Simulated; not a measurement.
This script for a ladder of methods at one geometry of CH₇AlOSSi, SMILES C[O][AlH][S][SiH3] with the program's Python interface holds a mistake.

`run_methods.py`
```python
'''One geometry of CH7AlOSSi, method by method.'''

from pathlib import Path

import dft as az
from ase import Atoms
import numpy as np

BASIS_SET = 'cc-pVDZ'


def main() -> None:
    atoms = Atoms(['C', 'O', 'Al', 'S', 'Si', 'H', 'H', 'H', 'H', 'H', 'H', 'H'], positions=[
        [-1.6975, 0.6728, 0.9337],
        [-0.674, 1.4953, 1.3726],
        [0.7091, 1.3689, 0.1643],
        [2.3938, -0.228, 0.4462],
        [1.313, -1.6064, -0.8885],
        [-2.5878, 0.848, 1.6339],
        [-1.4494, -0.3588, 0.9007],
        [-2.0671, 1.0763, -0.0814],
        [0.8689, 2.4251, -0.9839],
        [1.1173, -0.9668, -2.1615],
        [2.1211, -2.8078, -1.0158],
        [0.0296, -1.9738, -0.2864],
    ])
    system = az.Crystal.molecule_from_ase(atoms)

    model = (
        system.calculation()
        .basis(gaussian=BASIS_SET)
        .spin('collinear', total=1)
    )

    print('functional    E (Ha)        dipole (D)   HOMO (eV)  LUMO (eV)')
    for name in ['revpbe', 'r2scan0', 'lda', 'hf']:
        summary = model.functional(name).forces().orbitals().run(threads=1, runs_dir='runs').report
        lines = Path(summary['orbitals_path']).read_text().splitlines()
        field_of = lambda key: [line.split('=')[1].strip() for line in lines if line.startswith(key)]
        orbitals = [(27.211386 * float(e), s, float(n)) for e, s, n in zip(field_of('Ene='), field_of('Spin='), field_of('Occup='))]
        homo = max(e for e, _, n in orbitals if n > 0.5)
        lumo = min(e for e, _, n in orbitals if n < 0.5)
        dipole = 4.803205 * np.linalg.norm(summary['charge_distribution']['dipole_moment_e_ang'])
        print(f'{name:10s} {summary["free_energy_ev"] / 27.211386246:14.6f} {dipole:9.3f} {homo:11.3f} {lumo:10.3f}')


if __name__ == '__main__':
    main()
```

`python run_methods.py` gives:
```text
functional    E (Ha)        dipole (D)   HOMO (eV)  LUMO (eV)
Traceback (most recent call last):
  File "run_methods.py", line 48, in <module>
    main()
    ~~~~^^
  File "run_methods.py", line 37, in main
    summary = model.functional(name).forces().orbitals().run(threads=1, runs_dir='runs').report
              ~~~~~~~~~~~~~~~~~~~~~~~~~~~~~~~~~~~~~~~~~~~~~~^^^^^^^^^^^^^^^^^^^^^^^^^^^^
  ...
dft.GaussianBasisError: a molecule whose nuclei and cores have a total charge of 64 cannot have a net charge of 0 together with 1 unpaired electrons
```
(Library frames cut from the traceback.)

What is wrong, and how is it mended?

The fault: the count of unpaired electrons doesn't fit the count of electrons. Mended:

```diff
--- before
+++ after
@@ -28,7 +28,3 @@
 
-    model = (
-        system.calculation()
-        .basis(gaussian=BASIS_SET)
-        .spin('collinear', total=1)
-    )
+    model = system.calculation().basis(gaussian=BASIS_SET)
```

After the fix:

`python run_methods.py` gives:
```text
functional    E (Ha)        dipole (D)   HOMO (eV)  LUMO (eV)
revpbe       -1047.482982     1.930      -5.827     -2.445
r2scan0      -1047.542018     2.206      -7.425     -1.720
lda          -1043.154455     2.027      -5.942     -2.811
hf           -1045.255025     2.499     -10.019      1.118
```

Caveats:
- Total energies depend on the basis set; only differences at equal settings carry meaning.
- The geometry is a force-field or estimated start, not a minimum of this method, and the basis set is short of its limit. A lower total doesn't mark the better method: functionals have no common bound, and MP2 and coupled cluster aren't variational.
- Levels such as HOMO and LUMO are orbital energies: with these approximate functionals they aren't the ionisation energy and electron affinity, and their gap isn't the fundamental gap.
- For Al to Cl the sets with a tight d function, cc-pV(X+d)Z, are usual.
- Finished in 20 s on 1 thread of Arm Neoverse V2 (shared host), peak memory 0.36 GiB.
